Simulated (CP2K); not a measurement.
# CH4AlI (SMILES [CH3][AlH][I]) at MNDOD

What is the energy change on altering one bond length of CH4AlI at MNDOD? 

The results are computed with CP2K 2026.2.

2 further runs of the same task are left out: 1 that didn't finish, 1 set aside as unsound or not needed.

## (1) The structure to begin with

CH4AlI has 7 atoms, charge 0, and is taken as a singlet. As SMILES, `[CH3][AlH][I]`. The shape is that of a PBE0-D4/def2-TZVP optimisation.

Bond lengths: C1–Al2 1.940 Å, Al2–I3 2.483 Å, C1–H4 1.095 Å, C1–H5 1.091 Å, C1–H6 1.095 Å, Al2–H7 1.580 Å. Angles: C1–Al2–I3 119.5°, C1–Al2–H7 124.3°, I3–Al2–H7 116.2°, Al2–C1–H4 110.3°, Al2–C1–H5 112.7°, Al2–C1–H6 110.3°, H4–C1–H5 108.4°, H4–C1–H6 106.7°, H5–C1–H6 108.3°.

## (2) Energy and gradient at MNDOD

File run.inp:

```
&global
   project_name run
   run_type ENERGY_FORCE
   print_level MEDIUM
&end global

&force_eval
   method QS
   &dft
      charge 0
      multiplicity 1
      ! Quickstep
      &qs
         method MNDOD
         eps_default 1.0E-10
         &se
            &coulomb
               cutoff [angstrom] 50
               rc_range [angstrom] 0
            &end coulomb
            &exchange
               cutoff [angstrom] 50
               rc_range [angstrom] 0
            &end exchange
         &end se
      &end qs
      &poisson
         periodic NONE
         poisson_solver ANALYTIC
      &end poisson
      &scf
         scf_guess ATOMIC
         eps_scf 1.0E-06
         max_scf 30
         &ot ON
            minimizer DIIS
            preconditioner FULL_ALL
         &end ot
         &outer_scf
            eps_scf 1.0E-06
            max_scf 8
         &end outer_scf
      &end scf
      ! extra output
      &print
         &moments
            periodic F
            reference COM
            max_moment 1
         &end moments
         &mo_cubes
            nlumo 1
            nhomo -1
            write_cube F
         &end mo_cubes
         &hirshfeld OFF
         &end hirshfeld
      &end print
   &end dft
   &subsys
      ! box in angstrom
      &cell
         abc [angstrom] 15.9 15.7 15.3
         periodic NONE
      &end cell
      &coord
         UNIT bohr
         C     -1.4694510     0.8821242    -0.6058462
         Al     1.7221074    -0.6816242     0.2955532
         I      1.8167827    -3.9922354     3.6190145
         H     -1.3749647     2.9283196    -0.3129386
         H     -3.0536084     0.1421074     0.4871714
         H     -1.8708289     0.5884607    -2.6146251
         H      4.3454252     0.0043464    -0.9548786
      &end coord
      &topology
         &center_coordinates
         &end center_coordinates
      &end topology
   &end subsys
   ! extra output
   &print
      &forces ON
      &end forces
   &end print
&end force_eval
```

Launch:

```console
OMP_NUM_THREADS=1 cp2k.psmp -i run.inp -o run.out
```

Log:

```text
CP2K| version string:                                       CP2K version 2026.2
[...]
 GLOBAL| Method name                                                        CP2K
[...]
 GLOBAL| Run type                                                   ENERGY_FORCE
[...]
                             - Atoms:                                          7
[...]
                             - Spherical basis functions:                     26
[...]
 Number of electrons:                                                         18
[...]
     1 OT DIIS     0.15E+00    0.0     0.33079706       -14.1660435942 -1.42E+01
[...]
     4 OT DIIS     0.15E+00    0.0     0.00000067       -17.1069972989 -6.68E-10
  *** SCF run converged in     4 steps ***
  Core-core repulsion energy [eV]:                            623.63858833018651
  Core Hamiltonian energy [eV]:                              -732.23106530122811
  Two-electron integral energy [eV]:                         -713.82518632724054
  Electronic energy [eV]:                                   -1089.14365846484839
  Total energy [eV]:                                         -465.50507013466182
  Atomic reference energy [eV]:                               464.21019791971861
  Heat of formation [kcal/mol]:                               -29.86046501473418
[...]
 SE_DIPOLE| Moment [Debye]          1.16397462      -1.96778275       1.73996147
 SE_DIPOLE| Derivative [a.u.]       0.00000000       0.00000000       0.00000000
 *** WARNING in qs_scf_post_se.F:140 :: Printing of MO cube files not ***
 *** implemented for Semi-Empirical method.                           ***
 ENERGY| Total FORCE_EVAL ( QS ) energy [hartree]            -17.106997298969077
 FORCES| Atomic forces [hartree/bohr]
 FORCES|   Atom     x               y               z               |f|
 FORCES|      1  2.84763961E-02 -1.15036031E-02  5.45506507E-03   3.11928799E-02
 FORCES|      2  2.22843986E-02  4.23575337E-03 -9.00855196E-03   2.44067621E-02
 FORCES|      3  1.03132815E-04  8.84058026E-03 -8.95075068E-03   1.25810347E-02
 FORCES|      4  1.13380058E-03  1.89592716E-02  4.28141053E-03   1.94697190E-02
 FORCES|      5 -1.46435646E-02 -7.67261938E-03  1.09707725E-02   1.98408901E-02
 FORCES|      6 -3.77217469E-03 -4.28725236E-03 -1.85428615E-02   1.94022562E-02
 FORCES|      7 -3.35819888E-02 -8.57213037E-03  1.57949160E-02   3.80881972E-02
 FORCES| Sum    -7.63278329E-17  2.23779328E-16  3.81639165E-16
 FORCES| Total atomic force                                       4.48944961E-16
[...]
```

Wall time 0.52 s (1 thread of Arm Neoverse V1, shared host).

## (3) The distorted shape at the same level

File mol.inp:

```
&GLOBAL
  PROJECT_NAME mol
  RUN_TYPE ENERGY_FORCE
  PRINT_LEVEL MEDIUM
&END GLOBAL

&FORCE_EVAL
  METHOD QS
  &DFT
    CHARGE 0
    MULTIPLICITY 1
    &QS
      METHOD MNDOD
      EPS_DEFAULT 1.0E-10
      &SE
        &COULOMB
          CUTOFF [angstrom] 50
          RC_RANGE [angstrom] 0
        &END COULOMB
        &EXCHANGE
          CUTOFF [angstrom] 50
          RC_RANGE [angstrom] 0
        &END EXCHANGE
      &END SE
    &END QS
    &POISSON
      PERIODIC NONE
      POISSON_SOLVER ANALYTIC
    &END POISSON
    &SCF
      SCF_GUESS ATOMIC
      EPS_SCF 1.0E-06
      MAX_SCF 30
      &OT ON
        MINIMIZER DIIS
        PRECONDITIONER FULL_ALL
      &END OT
      &OUTER_SCF
        EPS_SCF 1.0E-06
        MAX_SCF 8
      &END OUTER_SCF
    &END SCF
    &PRINT
      &MOMENTS
        PERIODIC F
        REFERENCE COM
        MAX_MOMENT 1
      &END MOMENTS
      &MO_CUBES
        NLUMO 1
        NHOMO -1
        WRITE_CUBE F
      &END MO_CUBES
      &HIRSHFELD OFF
      &END HIRSHFELD
    &END PRINT
  &END DFT
  &SUBSYS
    &CELL
      ABC [angstrom] 16.1 15.7 15.3
      PERIODIC NONE
    &END CELL
    &COORD
      UNIT bohr
      C     -1.7317658     0.8135309    -0.4808106
      Al     1.4597926    -0.7502175     0.4205888
      I      1.5544679    -4.0608287     3.7440501
      H     -1.6372795     2.8597263    -0.1879030
      H     -3.3159232     0.0735141     0.6122070
      H     -2.1331436     0.5198674    -2.4895894
      H      4.3454252     0.0043464    -0.9548786
    &END COORD
    &TOPOLOGY
      &CENTER_COORDINATES
      &END CENTER_COORDINATES
    &END TOPOLOGY
  &END SUBSYS
  &PRINT
    &FORCES ON
    &END FORCES
  &END PRINT
&END FORCE_EVAL
```

Launch:

```console
OMP_NUM_THREADS=1 cp2k.psmp -i mol.inp -o mol.out
```

Log:

```text
CP2K| version string:                                       CP2K version 2026.2
[...]
 GLOBAL| Method name                                                        CP2K
[...]
 GLOBAL| Run type                                                   ENERGY_FORCE
[...]
                             - Atoms:                                          7
[...]
                             - Spherical basis functions:                     26
[...]
 Number of electrons:                                                         18
[...]
     1 OT DIIS     0.15E+00    0.0     0.32867305       -14.1875923243 -1.42E+01
[...]
     4 OT DIIS     0.15E+00    0.0     0.00000052       -17.0920103427 -3.44E-10
  *** SCF run converged in     4 steps ***
  Core-core repulsion energy [eV]:                            620.02032387046427
  Core Hamiltonian energy [eV]:                              -731.23470229351619
  Two-electron integral energy [eV]:                         -707.76575178260885
  Electronic energy [eV]:                                   -1085.11757818482079
  Total energy [eV]:                                         -465.09725431435629
  Atomic reference energy [eV]:                               464.21019791971861
  Heat of formation [kcal/mol]:                               -20.45600803886053
[...]
 SE_DIPOLE| Moment [Debye]          1.39645364      -1.87113737       1.59293138
 SE_DIPOLE| Derivative [a.u.]       0.00000000       0.00000000       0.00000000
 *** WARNING in qs_scf_post_se.F:140 :: Printing of MO cube files not ***
 *** implemented for Semi-Empirical method.                           ***
 ENERGY| Total FORCE_EVAL ( QS ) energy [hartree]            -17.092010342674893
 FORCES| Atomic forces [hartree/bohr]
 FORCES|   Atom     x               y               z               |f|
 FORCES|      1  2.96099465E-02 -1.12122134E-02  4.91870497E-03   3.20414781E-02
 FORCES|      2  3.98744064E-02  8.37160447E-03 -1.69243426E-02   4.41189916E-02
 FORCES|      3  5.40560127E-04  9.68084770E-03 -9.89230300E-03   1.38516669E-02
 FORCES|      4  1.17266603E-03  1.89316025E-02  4.29342294E-03   1.94477299E-02
 FORCES|      5 -1.44179128E-02 -7.89613718E-03  1.11492259E-02   1.98627901E-02
 FORCES|      6 -3.73106832E-03 -4.30759124E-03 -1.85232825E-02   1.93800982E-02
 FORCES|      7 -5.30485980E-02 -1.35681128E-02  2.49785743E-02   6.01845213E-02
 FORCES| Sum     2.22044605E-16  8.32667268E-17  7.97972799E-17
 FORCES| Total atomic force                                       2.50209433E-16
[...]
```

Run time: 0.52 s. Hardware: 1 thread of Arm Neoverse V1, shared host.

## (4) Results

Level: MNDOD.

```
                                                          quantity           value
                                         first shape: total energy    -17.10700 Eh
                                        first shape: dipole moment          2.87 D
            first shape: heat of formation at this unrelaxed shape  -29.9 kcal/mol
                             first shape: largest force on an atom      1.959 eV/Å
                                     distorted shape: total energy    -17.09201 Eh
                                    distorted shape: dipole moment          2.83 D
        distorted shape: heat of formation at this unrelaxed shape  -20.5 kcal/mol
                         distorted shape: largest force on an atom      3.095 eV/Å
energy change with the Al2–H7 bond stretched from 1.580 to 1.738 Å        0.408 eV
```

With the Al2–H7 bond stretched from 1.580 to 1.738 Å the energy rises by 0.41 eV (39.3 kJ/mol). The first shape isn't relaxed at this level, so the change isn't measured from a minimum. The largest force (first shape) is 1.96 eV/Å: the shape isn't a stationary point for this species at this level.
